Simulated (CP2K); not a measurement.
**AM1 run of C5H11Br (1-bromopentane)**

What is the vertical electron affinity of C5H11Br (1-bromopentane) at AM1? 

The results are computed with CP2K 2026.2.

3 further runs of the same task are left out: 3 set aside as unsound or not needed.

## (1) The molecule

C5H11Br: 17 atoms, total charge 0, spin state singlet. SMILES: `CCCCCBr`. Geometry: relaxed at GFN2-xTB. This is one conformer, not always the lowest.

Bond lengths: C1–C2 1.523 Å, C2–C3 1.526 Å, C3–C4 1.526 Å, C4–C5 1.517 Å, C5–Br6 1.957 Å, C1–H7 1.087 Å, C1–H8 1.087 Å, C1–H9 1.088 Å, C2–H10 1.093 Å, C2–H11 1.092 Å, C3–H12 1.092 Å, C3–H13 1.093 Å, C4–H14 1.094 Å, C4–H15 1.093 Å, C5–H16 1.089 Å, C5–H17 1.089 Å. Some angles: C1–C2–C3 111.6°, C2–C3–C4 112.0°, C3–C4–C5 112.7°, C4–C5–Br6 111.8°, C1–C2–H10 109.4°, C1–C2–H11 109.4°, C3–C2–H10 109.4°, C3–C2–H11 109.3°, C2–C1–H7 110.5°, C2–C1–H8 110.6°.

## (2) Energy and forces at AM1

Input file job.inp:

```
&force_eval
  method QS
  &dft
    # Quickstep
    &qs
      method AM1
      eps_default 1.0E-10
      &se
        &coulomb
          cutoff [angstrom] 50
          rc_range [angstrom] 0
        &end coulomb
        &exchange
          cutoff [angstrom] 50
          rc_range [angstrom] 0
        &end exchange
      &end se
    &end qs
    &poisson
      periodic NONE
      poisson_solver ANALYTIC
    &end poisson
    &scf
      scf_guess ATOMIC
      eps_scf 1.0E-07
      max_scf 80
      added_mos 2
      &diagonalization
        algorithm STANDARD
      &end diagonalization
      &mixing
        method DIRECT_P_MIXING
        alpha 0.4
      &end mixing
    &end scf
    # extra output
    &print
      &moments
        periodic F
        reference COM
        max_moment 1
      &end moments
      &mo ON
        energies T
        occupation_numbers T
        ndigits 6
        &each
          qs_scf 0
        &end each
        add_last NUMERIC
      &end mo
      &hirshfeld OFF
      &end hirshfeld
    &end print
  &end dft
  &subsys
    &cell
      abc 12.3 14.1 11.3
      periodic NONE
    &end cell
    &coord
      UNIT bohr
      C     -2.5895106    -3.4970138    -2.0719335
      C     -1.5268798    -2.1531162     0.2410157
      C      0.1290683     0.0888171    -0.5007018
      C      1.2269614     1.4305605     1.8046129
      C      2.9169057     3.6351906     1.0984789
      Br     1.0115137     6.3649566    -0.5127394
      H     -3.7350248    -2.2081450    -3.1899333
      H     -3.7626715    -5.0860845    -1.5073589
      H     -1.0673173    -4.2036202    -3.2586815
      H     -0.4150594    -3.4860534     1.3596202
      H     -3.0833149    -1.4898979     1.4233039
      H     -0.9988336     1.4244567    -1.5985760
      H      1.6719352    -0.5726437    -1.7053455
      H      2.3646899     0.0979445     2.9030162
      H     -0.3070238     2.0943457     3.0172879
      H      3.8008062     4.4794068     2.7549183
      H      4.3637178     3.0808961    -0.2569839
    &end coord
    &topology
      &center_coordinates
      &end center_coordinates
    &end topology
  &end subsys
  # extra output
  &print
    &forces ON
    &end forces
  &end print
&end force_eval

&global
  project_name job
  run_type ENERGY_FORCE
  print_level MEDIUM
&end global
```

The run is started by

```sh
$ OMP_NUM_THREADS=1 cp2k.psmp job.inp > job.out
```

The program printed:

```text
CP2K| version string:                                       CP2K version 2026.2
[...]
 GLOBAL| Method name                                                        CP2K
[...]
 GLOBAL| Run type                                                   ENERGY_FORCE
[...]
                             - Atoms:                                         17
[...]
                             - Spherical basis functions:                     35
[...]
 Number of electrons:                                                         38
[...]
     1 P_Mix/Diag. 0.40E+00    0.0     0.64818495       -31.8166129688 -3.18E+01
[...]
    17 DIIS/Diag.  0.33E-07    0.0     0.00000006       -42.1174567977 -1.14E-13
  *** SCF run converged in    17 steps ***
  Core-core repulsion energy [eV]:                           3272.82893763293214
  Core Hamiltonian energy [eV]:                             -1782.96466840492963
  Two-electron integral energy [eV]:                        -5271.87710642462298
  Electronic energy [eV]:                                   -4418.90322161724180
  Total energy [eV]:                                        -1146.07428398430875
  Atomic reference energy [eV]:                              1144.81880816797843
  Heat of formation [kcal/mol]:                               -28.95196240814122
[...]
 SE_DIPOLE| Moment [Debye]         -0.66139035       1.38009318      -0.67474367
 SE_DIPOLE| Derivative [a.u.]       0.00000000       0.00000000       0.00000000
 ENERGY| Total FORCE_EVAL ( QS ) energy [hartree]            -42.117456797706296
 FORCES| Atomic forces [hartree/bohr]
 FORCES|   Atom     x               y               z               |f|
 FORCES|      1  1.13584495E-02  1.42701407E-02  1.98977133E-02   2.69920412E-02
 FORCES|      2  5.51485062E-03  7.16590670E-03 -2.29515909E-02   2.46685898E-02
 FORCES|      3 -3.36608241E-03 -7.85768750E-03  2.18317235E-02   2.34456374E-02
 FORCES|      4  4.33645157E-03  4.84106410E-03 -2.26355052E-02   2.35500915E-02
 FORCES|      5 -2.70117574E-02  4.85529168E-04 -8.49686305E-03   2.83207955E-02
 FORCES|      6  5.54985742E-03 -3.07361251E-03  3.31243468E-03   7.15683134E-03
 FORCES|      7 -1.17821275E-02  1.43257858E-02 -1.10124529E-02   2.15712954E-02
 FORCES|      8 -1.19442741E-02 -1.62050307E-02  7.71574329E-03   2.15592532E-02
 FORCES|      9  1.66094933E-02 -6.89904688E-03 -1.16372799E-02   2.14219140E-02
 FORCES|     10  1.08529228E-02 -1.27642605E-02  1.01807913E-02   1.96051215E-02
 FORCES|     11 -1.52013318E-02  6.72663538E-03  1.10883683E-02   1.99819925E-02
 FORCES|     12 -1.14025127E-02  1.26864179E-02 -1.06956845E-02   2.01335581E-02
 FORCES|     13  1.45849231E-02 -6.43533691E-03 -1.09143614E-02   1.93198557E-02
[...]
```

Wall time 0.44 s (1 thread of Arm Neoverse N1, shared host); peak memory 0.13 GiB.

## (3) The doublet anion at the same level

Input file run.inp:

```
&force_eval
  method QUICKSTEP
  &dft
    charge -1
    multiplicity 2
    unrestricted_kohn_sham T
    &qs
      method AM1
      eps_default 1.0E-10
      &se
        &coulomb
          cutoff [angstrom] 50
          rc_range [angstrom] 0
        &end coulomb
        &exchange
          cutoff [angstrom] 50
          rc_range [angstrom] 0
        &end exchange
      &end se
    &end qs
    &poisson
      periodic NONE
      poisson_solver ANALYTIC
    &end poisson
    &scf
      scf_guess ATOMIC
      eps_scf 1.0E-07
      max_scf 100
      added_mos 2
      &diagonalization
        algorithm STANDARD
      &end diagonalization
      &mixing
        method DIRECT_P_MIXING
        alpha 0.4
      &end mixing
    &end scf
    &print
      &moments
        periodic F
        reference COM
        max_moment 1
      &end moments
      &mo ON
        energies T
        occupation_numbers T
        ndigits 6
        &each
          qs_scf 0
        &end each
        add_last NUMERIC
      &end mo
      &hirshfeld OFF
      &end hirshfeld
    &end print
  &end dft
  &subsys
    &cell
      abc 12.3 14.1 11.3
      periodic NONE
    &end cell
    &coord
      UNIT bohr
      C     -2.5895106    -3.4970138    -2.0719335
      C     -1.5268798    -2.1531162     0.2410157
      C      0.1290683     0.0888171    -0.5007018
      C      1.2269614     1.4305605     1.8046129
      C      2.9169057     3.6351906     1.0984789
      Br     1.0115137     6.3649566    -0.5127394
      H     -3.7350248    -2.2081450    -3.1899333
      H     -3.7626715    -5.0860845    -1.5073589
      H     -1.0673173    -4.2036202    -3.2586815
      H     -0.4150594    -3.4860534     1.3596202
      H     -3.0833149    -1.4898979     1.4233039
      H     -0.9988336     1.4244567    -1.5985760
      H      1.6719352    -0.5726437    -1.7053455
      H      2.3646899     0.0979445     2.9030162
      H     -0.3070238     2.0943457     3.0172879
      H      3.8008062     4.4794068     2.7549183
      H      4.3637178     3.0808961    -0.2569839
    &end coord
    &topology
      &center_coordinates
      &end center_coordinates
    &end topology
  &end subsys
  &print
    &forces ON
    &end forces
  &end print
&end force_eval
&global
  project_name run
  run_type ENERGY_FORCE
  print_level MEDIUM
&end global
```

The run is started by

```sh
$ OMP_NUM_THREADS=1 cp2k.psmp run.inp > run.out
```

The program printed:

```text
CP2K| version string:                                       CP2K version 2026.2
[...]
 GLOBAL| Method name                                                        CP2K
[...]
 GLOBAL| Run type                                                   ENERGY_FORCE
[...]
                             - Atoms:                                         17
[...]
                             - Spherical basis functions:                     35
[...]
 Number of electrons:                                                         20
[...]
     1 P_Mix/Diag. 0.40E+00    0.0     0.36842763       -32.0237157650 -3.20E+01
[...]
    24 DIIS/Diag.  0.73E-07    0.0     0.00000008       -42.1071726111 -3.69E-13
  *** SCF run converged in    24 steps ***
  Core-core repulsion energy [eV]:                           3272.82893763293214
  Core Hamiltonian energy [eV]:                             -1824.01532981653259
  Two-electron integral energy [eV]:                        -5189.21608970334273
  Electronic energy [eV]:                                   -4418.62337466820372
  Total energy [eV]:                                        -1145.79443703527159
  Atomic reference energy [eV]:                              1144.81880816797843
  Heat of formation [kcal/mol]:                               -22.49853794295401
[...]
 SE_DIPOLE| Moment [Debye]          2.32390218       4.09780909       0.76794294
 SE_DIPOLE| Derivative [a.u.]       0.00000000       0.00000000       0.00000000
 ENERGY| Total FORCE_EVAL ( QS ) energy [hartree]            -42.107172611112844
 FORCES| Atomic forces [hartree/bohr]
 FORCES|   Atom     x               y               z               |f|
 FORCES|      1  1.03623065E-02  1.28414987E-02  2.07540887E-02   2.65144052E-02
 FORCES|      2  5.48033742E-03  6.46183720E-03 -2.41184116E-02   2.55633960E-02
 FORCES|      3 -2.63393801E-03 -7.07115526E-03  2.32544450E-02   2.44480690E-02
 FORCES|      4  1.31720615E-02  1.10285921E-02 -2.26920029E-02   2.84615538E-02
 FORCES|      5 -1.96254104E-03 -4.11497519E-02  1.40031838E-02   4.35114101E-02
 FORCES|      6 -2.32196485E-02  3.99465728E-02 -2.19301076E-02   5.11449937E-02
 FORCES|      7 -1.14334467E-02  1.43925668E-02 -1.08929916E-02   2.13664912E-02
 FORCES|      8 -1.23013974E-02 -1.67077262E-02  7.06314771E-03   2.19171291E-02
 FORCES|      9  1.65150246E-02 -6.64254816E-03 -1.15826319E-02   2.12373926E-02
 FORCES|     10  1.04416703E-02 -1.29503792E-02  1.01510330E-02   1.94880545E-02
 FORCES|     11 -1.49705659E-02  6.54353059E-03  1.08844631E-02   1.96317899E-02
 FORCES|     12 -1.01244369E-02  1.39973850E-02 -9.72615464E-03   1.98249614E-02
 FORCES|     13  1.41943498E-02 -6.20002595E-03 -1.05902869E-02   1.87636367E-02
[...]
```

Wall time 0.54 s (1 thread of Arm Neoverse N1, shared host); peak memory 0.14 GiB.

## (4) Results

Level: AM1.

| quantity | value |
| --- | --- |
| singlet C5H11Br: total energy | -42.11746 Eh |
| singlet C5H11Br: dipole moment | 1.67 D |
| singlet C5H11Br: HOMO energy | -10.66 eV |
| singlet C5H11Br: LUMO energy | 0.74 eV |
| singlet C5H11Br: HOMO–LUMO gap | 11.40 eV |
| singlet C5H11Br: heat of formation at this unrelaxed shape | -29.0 kcal/mol |
| singlet C5H11Br: largest force on an atom | 1.456 eV/Å |
| doublet anion: total energy | -42.10717 Eh |
| doublet anion: HOMO energy (highest over α and β) | -0.17 eV |
| doublet anion: LUMO energy (lowest over α and β) | 7.16 eV |
| doublet anion: heat of formation at this unrelaxed shape | -22.5 kcal/mol |
| doublet anion: largest force on an atom | 2.630 eV/Å |
| vertical electron affinity (to the doublet anion) | -0.280 eV |

In words: The anion lies 0.28 eV (6.5 kcal/mol) above the neutral: the electron isn't bound at this level. The largest force (singlet C5H11Br) is 1.46 eV/Å: the shape isn't a stationary point for this species at this level.
